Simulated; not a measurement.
**Ba2CuTeO6: a trial structure relaxed**

Where does Ba2CuTeO6 go from the start given, K2NaScF6 type (Fm-3m, No. 225)?

Program: an electronic-structure code. Level of theory: DFT PBE, scalar-relativistic, plane waves, PAW. These are calculated values, not measurements.

### 1 The structure to begin with

Symmetry: Fm-3m, No. 225, cubic system. The conventional cell has a = 8.160 Å, b = 8.160 Å, c = 8.160 Å, α = 90.00°, β = 90.00°, γ = 90.00°. Around Ba (site symmetry -43m) lie 12 O at 2.89 Å. Cu (site symmetry m-3m) has 6 O at 2.17 Å in its first shell of neighbours. Te (site symmetry m-3m) is surrounded by 6 O at 1.91 Å. O (site symmetry 4mm) is surrounded by 1 Te at 1.91 Å and 1 Cu at 2.17 Å.

Structure file:

```
Ba Cu Te O
1.0
     0.00000    4.08017    4.08017
     4.08017    0.00000    4.08017
     4.08017    4.08017    0.00000
Ba Cu Te O
2 1 1 6
Cartesian
  2.0401 2.0401 2.0401
  6.1202 6.1202 6.1202
  4.0802 4.0802 4.0802
  0.0000 0.0000 0.0000
  1.9111 4.0802 4.0802
  4.0802 1.9111 4.0802
  6.2492 4.0802 4.0802
  4.0802 6.2492 4.0802
  4.0802 4.0802 1.9111
  4.0802 4.0802 6.2492
```

### 2 Probe: one point at the start

input.yaml

```yaml
crystal:
  lattice:
    - [0.0, 4.0801664357, 4.0801664357]
    - [4.0801664357, 0.0, 4.0801664357]
    - [4.0801664357, 4.0801664357, 0.0]
  atoms:
    - { symbol: Ba, position: [0.25, 0.25, 0.25] }
    - { symbol: Ba, position: [0.75, 0.75, 0.75] }
    - { symbol: Cu, position: [0.5, 0.5, 0.5], spin: 1.0 }
    - { symbol: Te, position: [0.0, 0.0, 0.0] }
    - { symbol: O, position: [0.7658, 0.2342, 0.2342] }
    - { symbol: O, position: [0.2342, 0.7658, 0.2342] }
    - { symbol: O, position: [0.2342, 0.7658, 0.7658] }
    - { symbol: O, position: [0.7658, 0.2342, 0.7658] }
    - { symbol: O, position: [0.2342, 0.2342, 0.7658] }
    - { symbol: O, position: [0.7658, 0.7658, 0.2342] }
basis:
  ecutwfc: 420
kpoints:
  mp_grid: { grid: [4, 4, 4] }
hamiltonian:
  xc: pbe
scf:
  occupations: { method: gaussian, width: 0.1 }
  lower_state_search: "off"
output:
  forces: true
  stress: true
  eigenvalues: true
  populations: true
magnetization:
  spin_polarized: true
```

Command:

```sh
dft run input.yaml --threads 1 --pin off --max-ram 2560MiB --backend cpu --events-out ev --progress --plain --runs-dir out
```

Standard output, shortened:

```text
Warning: RAYON_NUM_THREADS=1 ignored (pool sized by the plan → 1); use --threads N
[...]
Pseudopotentials: kind: paw
Pseudopotential: Ba, paw, valence charge 10, recommended cutoff 420 eV (normal), Ba.paw
Pseudopotential: Cu, paw, valence charge 19, recommended cutoff 420 eV (normal), Cu.paw
Pseudopotential: Te, paw, valence charge 16, recommended cutoff 420 eV (normal), Te.paw
Pseudopotential: O, paw, valence charge 6, recommended cutoff 420 eV (normal), O.paw
Functional definition: PBE
[...]
Crystal: 10 atoms, lattice volume = 135.851 Å³
Basis set: ecut = 420 eV, 2685 PW (Γ), exchange–correlation on 80×80×80 points (8 copies of the dense FFT grid, shifted against one another)
Bands: 56, of which v1, the nominal top of the filled ones, is band 46 counted from 1 (45 counted from 0)
Symmetry: 48 space group operations
Space group: Fm-3m (ITA 225), of the structure as read, at distance tolerance 5.1e-5 Å
Magnetic group: BNS 225.116 (UNI 1618), of the structure as read, at distance tolerance 5.1e-5 Å
k-points: 8 of 64
[...]
Starting moments: Σ|m| = 1 μB on 1 of 10 sites
[...]
SCF iter   1: F=—  HF=-28914.377375 eV  |F-HF|=—  |Δ(HF+E_count)|=         —  Δρ=3.44e-2 (↑3.44e-2 ↓3.34e-2)  dr2=9.73e0  dr2_m=1.73e-1  M=0.941 μB ∫|m|=0.956 μB  β_m=0.30  ethr=3.10e-3  ⟨swp⟩=10.2  Hψ=4602  notcnv=0
[...]
SCF converged after 16 iterations
Magnetization: 0.9998 μB (45.9999 up, 45.0001 down)
Absolute magnetization: 1.0599 μB (∫|ρ↑−ρ↓|, with the PAW one-centre terms)
Spin contamination: 0.0019 ħ² per cell (⟨S²⟩ above its minimum at these occupations)
[...]
Free energy (F): -28911.028241 eV
[...]
E sigma→0 (E₀):  -28911.021887 eV
Entropy (-TS):   -0.012707 eV (-1.271 meV/atom)
Fermi energy:    10.401231 eV
[...]
--- Forces (eV/Å), atoms counted from 1 ---
  atom   1  Ba    -0.00000000     0.00000000    -0.00000000
  atom   2  Ba    -0.00000000     0.00000000     0.00000000
  atom   3  Cu     0.00000000    -0.00000000    -0.00000000
  atom   4  Te    -0.00000000     0.00000000     0.00000000
  atom   5  O      1.49685660    -0.00000000    -0.00000000
  atom   6  O      0.00000000     1.49685660    -0.00000000
  atom   7  O     -1.49685660     0.00000000     0.00000000
  atom   8  O     -0.00000000    -1.49685660    -0.00000000
[...]
--- Stress (GPa, compression-positive) ---
        6.237091       0.000000      -0.000000
        0.000000       6.237091       0.000000
        0.000000      -0.000000       6.237091
  P = ⅓ Tr σ = 6.2371 GPa (62.371 kbar)
--- Band table (eV; the first three rows and the last of 16) ---
[...]
--- Löwdin populations: 10 sites ---
  site symbol       q [e]    m [muB]
     0     Ba      8.2619    -0.0014
     1     Ba      8.2619    -0.0014
     2     Cu     17.8474     0.5597
     3     Te     13.3387    -0.0126
     4      O      7.0472     0.0750
     5      O      7.0472     0.0750
     6      O      7.0472     0.0750
     7      O      7.0472     0.0750
     8      O      7.0472     0.0750
     9      O      7.0472     0.0750
  spilling = 0.011061 (of n_electrons = 91.000000)
```

Wall time 20 s (1 thread of Arm Neoverse V1, shared host); peak memory 0.5 GiB.

By site:

```
atom  moment in the atom's sphere (μB)  Löwdin electrons
 Ba1                              0.00              8.26
 Ba2                              0.00              8.26
 Cu3                              0.61             17.85
 Te4                              0.00             13.34
  O5                              0.06              7.05
  O6                              0.06              7.05
  O7                              0.06              7.05
  O8                              0.06              7.05
  O9                              0.06              7.05
 O10                              0.06              7.05
```

The Löwdin counts miss 1.01 of the 91 electrons, which the atomic orbitals do not span, so they are no charges.

From the probe: pressure 6.2 GPa, largest force 1.50 eV/Å, gap on this mesh none (metal). Stress or forces are large, so a loose relaxation on a coarse mesh comes first.

### 3 A loose first relaxation

Changes to input.yaml since step 2:

```diff
@@ -8,3 +8,3 @@
     - { symbol: Ba, position: [0.75, 0.75, 0.75] }
-    - { symbol: Cu, position: [0.5, 0.5, 0.5], spin: 1.0 }
+    - { symbol: Cu, position: [0.5, 0.5, 0.5], spin: 0.67 }
     - { symbol: Te, position: [0.0, 0.0, 0.0] }
@@ -32 +32,6 @@
   spin_polarized: true
+relax:
+  adjacent_minimum: "off"
+  f_tol: 0.04
+  max_steps: 70
+  cell: { stress_tol: 0.4 }
```

Command:

```sh
dft run input.yaml --threads 1 --pin off --max-ram 2560MiB --backend cpu --events-out ev --progress --plain --runs-dir out
```

Standard output:

```text
Warning: RAYON_NUM_THREADS=1 ignored (pool sized by the plan → 1); use --threads N
Engine: dft, aarch64-unknown-linux-gnu
[... 6 set-up lines as earlier in the session ...]
  parameter kappa = 0.804
  parameter beta = 0.06672455060314922
  exchange = pbe_x(kappa = kappa, mu = beta*pi^2/3)
  correlation = pbe_c(beta = beta)
Crystal: 10 atoms, lattice volume = 135.851 Å³
Basis set: ecut = 420 eV, 2685 PW (Γ), exchange–correlation on 80×80×80 points (8 copies of the dense FFT grid, shifted against one another)
Bands: 56, of which v1, the nominal top of the filled ones, is band 46 counted from 1 (45 counted from 0)
[... 2 set-up lines as earlier in the session ...]
Magnetic group: BNS 225.116 (UNI 1618), of the structure as read, at distance tolerance 5.1e-5 Å
k-points: 8 of 64
Non-local potential: Ba, projectors of the file, l = 0: 3, l = 1: 2, l = 2: 2, l = 3: 2
Non-local potential: Cu, projectors of the file, l = 0: 3, l = 1: 2, l = 2: 3, l = 3: 1
Non-local potential: Te, projectors of the file, l = 0: 2, l = 1: 2, l = 2: 2, l = 3: 2
Non-local potential: O, projectors of the file, l = 0: 2, l = 1: 2, l = 2: 1
PAW form: soft (Blöchl's): semilocal exchange-correlation on the pseudo side does not see the compensation charge
PAW one-centre angular grid: Ba, 194 points (default); XC on 64 Gauss nodes
PAW one-centre angular grid: Cu, 590 points (default); XC on 64 Gauss nodes
PAW one-centre angular grid: Te, 590 points (default); XC on 64 Gauss nodes
PAW one-centre angular grid: O, 110 points (default); XC on 64 Gauss nodes
Initial density: superposition of atomic densities (chi_scale 0.1, normalization cell, long waves kept (reshape's long-wave potential 0.00 eV rms))
Starting moments: Σ|m| = 0.67 μB on 1 of 10 sites
Initial wavefunctions: pseudopotential atomic-orbital guess
Functional: x = pbe(κ = 0.804, μ = 0.2195149727645171), c = pbe(β = 0.06672455060314922)
SCF iter   1: F=—  HF=-28914.409625 eV  |F-HF|=—  |Δ(HF+E_count)|=         —  Δρ=3.29e-2 (↑3.16e-2 ↓3.29e-2)  dr2=9.70e0  dr2_m=5.05e-2  M=0.707 μB ∫|m|=0.717 μB  β_m=0.30  ethr=3.10e-3  ⟨swp⟩=10.3  Hψ=4614  notcnv=0
preconditioner: auto → Kerker (q_TF=auto, 2.552 Å⁻¹)  [metal: Δε(μ)=0.078 eV  Ē_g=12.288 eV  σ=0.100 eV  W_gap=0.38  n_scr=26 (ndim 8)  ℏωp=26.5 eV  f_vac=0.000  D(μ)=2.12/eV (n_scr^D=14)]
spin=Collinear: Kerker preconditioning applied to the charge; magnetization (m = ρ↑ − ρ↓) channel mixes plain (no charge-response kernel on spin).
SCF iter   2: F=—  HF=-28913.405653 eV  |F-HF|=—  |Δ(HF+E_count)|=    1.00e0  Δρ=2.57e-2 (↑2.39e-2 ↓2.57e-2)  dr2=6.49e0  dr2_m=1.75e-2  M=0.781 μB ∫|m|=0.791 μB  β_m=0.30  ethr=3.10e-3  ⟨swp⟩=2.9  Hψ=1194  notcnv=0  defer=56
SCF iter   3: F=—  HF=-28911.135309 eV  |F-HF|=—  |Δ(HF+E_count)|=    2.27e0  Δρ=1.09e-2 (↑1.09e-2 ↓8.48e-3)  dr2=4.13e-1  dr2_m=3.75e-2  M=0.930 μB ∫|m|=0.943 μB  β_m=1.00  ethr=3.10e-3  ⟨swp⟩=6.5  Hψ=1986  notcnv=0  defer=56
SCF iter   4: F=—  HF=-28911.006396 eV  |F-HF|=—  |Δ(HF+E_count)|=   1.29e-1  Δρ=6.42e-3 (↑6.42e-3 ↓5.58e-3)  dr2=1.68e-1  dr2_m=1.99e-3  M=0.989 μB ∫|m|=1.021 μB  β_m=1.00  ethr=4.54e-4  ⟨swp⟩=3.1  Hψ=1589  notcnv=0  defer=62
SCF iter   5: F=—  HF=-28911.018534 eV  |F-HF|=—  |Δ(HF+E_count)|=   1.21e-2  Δρ=5.32e-3 (↑2.71e-3 ↓5.32e-3)  dr2=6.77e-2  dr2_m=4.70e-3  M=0.992 μB ∫|m|=1.034 μB  β_m=0.30  ethr=1.85e-4  ⟨swp⟩=2.6  Hψ=1645  notcnv=0  defer=62
SCF iter   6: F=—  HF=-28911.024323 eV  |F-HF|=—  |Δ(HF+E_count)|=   5.79e-3  Δρ=1.70e-3 (↑1.70e-3 ↓1.48e-3)  dr2=8.54e-3  dr2_m=1.10e-3  M=0.997 μB ∫|m|=1.042 μB  β_m=1.00  ethr=7.44e-5  ⟨swp⟩=2.1  Hψ=1304  notcnv=0  defer=62
SCF iter   7: F=—  HF=-28911.026256 eV  |F-HF|=—  |Δ(HF+E_count)|=   1.93e-3  Δρ=2.50e-3 (↑9.12e-4 ↓2.50e-3)  dr2=1.10e-2  dr2_m=1.41e-3  M=0.997 μB ∫|m|=1.048 μB  β_m=0.30  ethr=9.38e-6  ⟨swp⟩=2.1  Hψ=1551  notcnv=0  defer=62
SCF iter   8: F=—  HF=-28911.026192 eV  |F-HF|=—  |Δ(HF+E_count)|=   6.32e-5  Δρ=1.70e-3 (↑7.52e-4 ↓1.70e-3)  dr2=5.20e-3  dr2_m=3.83e-4  M=0.999 μB ∫|m|=1.054 μB  β_m=1.00  ethr=9.38e-6  ⟨swp⟩=2.0  Hψ=1566  notcnv=0  defer=62
SCF iter   9: F=—  HF=-28911.028553 eV  |F-HF|=—  |Δ(HF+E_count)|=   2.36e-3  Δρ=1.72e-3 (↑1.10e-3 ↓1.72e-3)  dr2=8.81e-3  dr2_m=1.22e-4  M=1.000 μB ∫|m|=1.057 μB  β_m=1.00  ethr=5.72e-6  ⟨swp⟩=2.0  Hψ=1445  notcnv=0  defer=62
SCF iter  10: F=—  HF=-28911.027899 eV  |F-HF|=—  |Δ(HF+E_count)|=   6.54e-4  Δρ=8.01e-4 (↑8.01e-4 ↓2.51e-4)  dr2=1.45e-3  dr2_m=1.02e-4  M=1.000 μB ∫|m|=1.057 μB  β_m=0.30  ethr=5.72e-6  ⟨swp⟩=2.0  Hψ=960  notcnv=0  defer=62
SCF iter  11: F=—  HF=-28911.028041 eV  |F-HF|=—  |Δ(HF+E_count)|=   1.42e-4  Δρ=5.43e-4 (↑5.43e-4 ↓1.14e-4)  dr2=4.11e-4  dr2_m=1.12e-4  M=1.000 μB ∫|m|=1.058 μB  β_m=0.30  ethr=1.59e-6  ⟨swp⟩=1.2  Hψ=909  notcnv=0  defer=62
SCF iter  12: F=—  HF=-28911.028136 eV  |F-HF|=—  |Δ(HF+E_count)|=   9.50e-5  Δρ=6.55e-4 (↑2.24e-4 ↓6.55e-4)  dr2=1.71e-4  dr2_m=2.33e-4  M=1.000 μB ∫|m|=1.058 μB  β_m=0.30  ethr=4.51e-7  ⟨swp⟩=2.0  Hψ=1332  notcnv=0  defer=62
SCF iter  13: F=—  HF=-28911.028229 eV  |F-HF|=—  |Δ(HF+E_count)|=   9.28e-5  Δρ=2.32e-4 (↑2.32e-4 ↓2.09e-4)  dr2=5.52e-6  dr2_m=5.88e-5  M=1.000 μB ∫|m|=1.059 μB  β_m=0.30  ethr=1.88e-7  ⟨swp⟩=2.2  Hψ=1355  notcnv=0  defer=62
SCF iter  14: F=—  HF=-28911.028200 eV  |F-HF|=—  |Δ(HF+E_count)|=   2.88e-5  Δρ=2.17e-4 (↑1.60e-4 ↓2.17e-4)  dr2=4.54e-6  dr2_m=4.38e-5  M=1.000 μB ∫|m|=1.059 μB  β_m=0.30  ethr=6.06e-9  ⟨swp⟩=2.5  Hψ=1569  notcnv=0  defer=62
Mixer restart at iter 14: flushing history
spin-set hold released at iteration 14 (site moments contracting): the magnetisation degrees of freedom join the quasi-Newton model from the next iteration; the mixer history was flushed
SCF iter  15: F=—  HF=-28911.028219 eV  |F-HF|=—  |Δ(HF+E_count)|=   1.95e-5  Δρ=1.29e-4 (↑1.19e-4 ↓1.29e-4)  dr2=5.88e-7  dr2_m=1.89e-5  M=1.000 μB ∫|m|=1.060 μB  β_m=0.59  ethr=4.99e-9  ⟨swp⟩=2.0  Hψ=1504  notcnv=0  defer=62
SCF iter  16: F=—  HF=-28911.028242 eV  |F-HF|=—  |Δ(HF+E_count)|=   2.29e-5  Δρ=9.64e-5 (↑2.33e-5 ↓9.64e-5)  dr2=1.14e-5  dr2_m=2.36e-6  M=1.000 μB ∫|m|=1.061 μB  β_m=0.46  ethr=6.46e-10  ⟨swp⟩=3.0  Hψ=2060  notcnv=0  defer=62
SCF iter  17: F=—  HF=-28911.028241 eV  |F-HF|=—  |Δ(HF+E_count)|=   1.70e-6  Δρ=2.09e-5 (↑1.11e-5 ↓2.09e-5)  dr2=2.73e-7  dr2_m=2.47e-7  M=1.000 μB ∫|m|=1.061 μB  β_m=0.73  ethr=6.46e-10  ⟨swp⟩=2.4  Hψ=1606  notcnv=0  defer=62
SCF iter  18: F=—  HF=-28911.028241 eV  |F-HF|=—  |Δ(HF+E_count)|=   1.24e-7  Δρ=9.48e-6 (↑4.51e-6 ↓9.48e-6)  dr2=1.46e-7  dr2_m=2.71e-8  M=1.000 μB ∫|m|=1.061 μB  β_m=0.86  ethr=1.10e-10  ⟨swp⟩=16.8  Hψ=5279  notcnv=0
SCF iter  19: F=-28911.028241 eV  HF=-28911.028241 eV  |F-HF|=2.63e-9  |Δ(HF+E_count)|=   1.13e-8  Δρ=1.57e-6 (↑7.75e-7 ↓1.57e-6)  dr2=3.60e-9  dr2_m=8.83e-10  M=1.000 μB ∫|m|=1.061 μB  ethr=1.10e-10  ⟨swp⟩=4.2  Hψ=2757  notcnv=0
SCF 1 converged in 19 iterations: F = -28911.028241 eV  dr2 = 3.60e-9
relax step   1: F+E_penalty+E_count = -28911.02824075 eV  Δ(F+E_penalty+E_count) = +0.000e0 eV  max|allowed force component| = 1.497e0 eV/Å  Δτ_max = 0.0000 Å  P = +6.237 GPa  Ω = 135.851 Å³  (19 SCF iters, dr2 threshold 1.00e-7 eV, accepted)
[... 20 lines left out ...]
relax step   2: F+E_penalty+E_count = -28911.25662031 eV  Δ(F+E_penalty+E_count) = -2.284e-1 eV  max|allowed force component| = 4.656e-1 eV/Å  Δτ_max = 0.0292 Å  P = +0.304 GPa  Ω = 139.564 Å³  energy of the carried Pulay correction = -1.292e-2 eV  (10 SCF iters, dr2 threshold 1.00e-6 eV, accepted)
[... 13 lines left out ...]
relax step   3: F+E_penalty+E_count = -28911.29361034 eV  Δ(F+E_penalty+E_count) = -3.699e-2 eV  max|allowed force component| = 2.060e-2 eV/Å  Δτ_max = 0.0248 Å  P = +0.699 GPa  Ω = 137.820 Å³  energy of the carried Pulay correction = -6.892e-3 eV  (8 SCF iters, dr2 threshold 1.00e-6 eV, accepted)
[... 13 lines left out ...]
relax step   4: F+E_penalty+E_count = -28911.29256377 eV  Δ(F+E_penalty+E_count) = +1.047e-3 eV  max|allowed force component| = 3.552e-3 eV/Å  Δτ_max = 0.0010 Å  P = +0.004 GPa  Ω = 138.581 Å³  energy of the carried Pulay correction = -9.531e-3 eV  (7 SCF iters, dr2 threshold 1.00e-6 eV, accepted)
[... 11 lines left out ...]
relax step   5: F+E_penalty+E_count = -28911.30306992 eV  Δ(F+E_penalty+E_count) = -1.051e-2 eV  max|allowed force component| = 2.966e-3 eV/Å  Δτ_max = 0.0000 Å  P = +0.113 GPa  Ω = 138.581 Å³  stress off target by 1.13e-1 GPa  SCF on the basis re-selected at this cell (its energy is not comparable with the rows above)  (6 SCF iters)
basis re-selected at this cell: Δ(F+E_penalty+E_count) = -1.051e-2 eV, ΔP = +0.109 GPa vs the last step (what re-selecting the basis moved, of the pressure what is left beyond the Pulay correction that the steps carried, after the strain that the cell walked since its last selection, with what the two solves' SCF thresholds leave and, on support functions, any second-order correction that the steps lacked; it is no measure of the basis error at this ecutwfc). This SCF's stress stands 1.13e-1 GPa from its target on what of the cell is left free (relax.cell.stress_tol is 4.00e-1 GPa) and its largest allowed force component is 2.97e-3 eV/Å (relax.f_tol is 4.00e-2 eV/Å): within both
SCF converged after 6 iterations
Magnetization: 0.9992 μB (45.9996 up, 45.0004 down)
Absolute magnetization: 1.0659 μB (∫|ρ↑−ρ↓|, with the PAW one-centre terms)
Spin contamination: 0.0035 ħ² per cell (⟨S²⟩ above its minimum at these occupations)
Per-site moments (μB) at R_I (Å): [(-0.0006451473890206253, 1.1984417302249566), (-0.0006451473890207345, 1.198441730224956), (0.6131894212971694, 0.8786357512052003), (0.0014976221979704403, 0.8156311617524724), (0.062316970349018834, 0.8156311617524725), (0.06231697034901889, 0.8156311617524724), (0.06231697034901883, 0.8156311617524724), (0.0623169703490189, 0.8156311617524724), (0.062316970349018806, 0.8156311617524724), (0.062316970349018806, 0.8156311617524724)]
Free energy (F): -28911.303070 eV
Harris-Foulkes:  -28911.303070 eV  (|F-HF|=1.49e-8)
Internal energy: -28911.291932 eV  (E = F + TS)
E sigma→0 (E₀):  -28911.297501 eV
Entropy (-TS):   -0.011137 eV (-1.114 meV/atom)
Fermi energy:    10.196276 eV
--- Per-component energies (eV) ---
  E_band       = -646.709797
  E_kinetic    = 1871.352873
  E_local      = -9257.977926  (includes V_loc(G=0)·N_el)
  E_nonlocal   = 485.902382
  E_hartree    = 4218.766029
  E_xc         = -995.164111
  E_vxc        = -1059.653579  (∫ρ·V_xc dr)
  E_paw        = -17729.689019  (= ΣΔE_a)
  E_vpaw       = -1123.882109  (= ΣTr[D̂ρ^β])
  E_aug_tail   = 0.014481  (compensation charges beyond the density's cutoff)
  E_ewald      = -7504.496642
  E_smearing   = -0.011137  (= −TS)
  E_closure    = 0.000000  (closes the sum)
  Σ components = -28911.303070   (vs F -28911.303070, Δ=0.00e0)
--- Forces (eV/Å), atoms counted from 1 ---
  atom   1  Ba    -0.00000000    -0.00000000     0.00000000
  atom   2  Ba     0.00000000     0.00000000    -0.00000000
  atom   3  Cu     0.00000000    -0.00000000    -0.00000000
  atom   4  Te    -0.00000000     0.00000000     0.00000000
  atom   5  O      0.00296562    -0.00000000     0.00000000
  atom   6  O      0.00000000     0.00296562    -0.00000000
  atom   7  O     -0.00296562     0.00000000    -0.00000000
  atom   8  O     -0.00000000    -0.00296562    -0.00000000
  atom   9  O      0.00000000     0.00000000     0.00296562
  atom  10  O      0.00000000    -0.00000000    -0.00296562
  max |Σ_I F_I| component: 3.90e-18 eV/Å
--- Stress (GPa, compression-positive) ---
        0.112638      -0.000000      -0.000000
       -0.000000       0.112638      -0.000000
       -0.000000       0.000000       0.112638
  P = ⅓ Tr σ = 0.1126 GPa (1.126 kbar)
--- Band table (eV; the first three rows and the last of 16) ---
  k-point 0 ↑: bands = ["-102.2366", "-59.5998", "-59.5998", "-59.5998", "-27.8385", "-27.8385", "-27.7612", "-27.7612", "-27.7612", "-14.9575", "-14.7536", "-8.9554", "-7.1127", "-7.1127", "-7.1127", "-6.2051", "-6.2051", "-0.6404", "-0.6404", "-0.6404", "-0.1705", "-0.1705", "-0.1705", "-0.1295", "4.7879", "4.7879", "4.7879", "6.3546", "6.3546", "7.3547", "7.3547", "7.3547", "8.6535", "8.6535", "8.6535", "8.7927", "8.7927", "8.7927", "9.1892", "9.1892", "9.1892", "9.7200", "9.7200", "9.7200", "9.9967", "9.9967", "10.7941", "14.9815", "14.9815", "15.1636", "15.1636", "15.1636", "17.3637", "17.3918", "17.3918", "17.3918"]
[... 3 lines left out ...]
--- Relaxed structure (4 steps of the walk, 4 accepted, 1 SCFs on fresh bases) ---
  F+E_penalty+E_count = -28911.30306992 eV   max|allowed force component| = 2.966e-3 eV/Å   (the final SCF, on the basis selected at the relaxed cell)
  cell:  # Å, volume = 138.5810 Å³
    - [-1.528611609868677e-33, 4.107313728382237, 4.107313728382237]
    - [4.107313728382237, -7.897826650988163e-34, 4.107313728382237]
    - [4.107313728382237, 4.107313728382237, -1.0955049870725517e-33]
  atoms:
    - { symbol: Ba, position: [0.25, 0.25, 0.25] }
    - { symbol: Ba, position: [0.7499999999999999, 0.7499999999999999, 0.7499999999999999] }
    - { symbol: Cu, position: [0.5, 0.5, 0.5] }
    - { symbol: Te, position: [-4.889339758100006e-19, 1.7006399158608596e-19, 7.440299631891248e-20] }
    - { symbol: O, position: [0.7592967331432361, 0.2407032668567639, 0.2407032668567639] }
    - { symbol: O, position: [0.2407032668567639, 0.7592967331432361, 0.2407032668567639] }
    - { symbol: O, position: [0.2407032668567639, 0.7592967331432361, 0.7592967331432361] }
    - { symbol: O, position: [0.7592967331432361, 0.2407032668567639, 0.7592967331432361] }
    - { symbol: O, position: [0.24070326685676388, 0.24070326685676388, 0.7592967331432361] }
    - { symbol: O, position: [0.7592967331432361, 0.7592967331432361, 0.2407032668567639] }
--- Löwdin populations: 10 sites ---
  site symbol       q [e]    m [muB]
     0     Ba      8.2646    -0.0015
     1     Ba      8.2646    -0.0015
     2     Cu     17.8177     0.5585
     3     Te     13.5051    -0.0152
     4      O      7.0266     0.0756
     5      O      7.0266     0.0756
     6      O      7.0266     0.0756
     7      O      7.0266     0.0756
     8      O      7.0266     0.0756
     9      O      7.0266     0.0756
  spilling = 0.010858 (of n_electrons = 91.000000)
```

Run time: 69 s. Hardware: 1 thread of Arm Neoverse V1, shared host; peak memory 0.52 GiB.

The steps of the relaxation:

| step | E - E(step 1) (eV/cell) | largest force component (eV/Å) | pressure (GPa) | volume (Å³) |
| --- | --- | --- | --- | --- |
| 1 | 0.0000 | 1.4969 | 6.24 | 135.85 |
| 2 | -0.2284 | 0.4656 | 0.30 | 139.56 |
| 3 | -0.2654 | 0.0206 | 0.70 | 137.82 |
| 4 | -0.2643 | 0.0036 | 0.00 | 138.58 |
| 5 | -0.2748 | 0.0030 | 0.11 | 138.58 |

Step 1 is the start. Step 5 repeats the geometry before it on a plane-wave basis chosen anew for that cell, so its energy need not be comparable with the rows above.

Lengths and angles in the start's conventional setting:

|  | before | after | change |
| --- | --- | --- | --- |
| a (Å) | 8.160 | 8.215 | +0.7 % |
| b (Å) | 8.160 | 8.215 | +0.7 % |
| c (Å) | 8.160 | 8.215 | +0.7 % |
| volume (Å³/atom) | 13.59 | 13.86 | +2.0 % |
| shortest distance (Å) | 1.911 | 1.977 | +3.5 % |
| space group (0.01 Å) | Fm-3m | Fm-3m | same |

Forces and stress were held to the start's 48 operations: a distortion of lower symmetry was not tested.

Site by site:

```csv
atom,moment in the atom's sphere (μB),Löwdin electrons
Ba1,0.00,8.26
Ba2,0.00,8.26
Cu3,0.61,17.82
Te4,0.00,13.51
O5,0.06,7.03
O6,0.06,7.03
O7,0.06,7.03
O8,0.06,7.03
O9,0.06,7.03
O10,0.06,7.03
```

The Löwdin counts miss 0.99 of the 91 electrons, which the atomic orbitals do not span, so they are no charges.

[end of part 1 of 2]
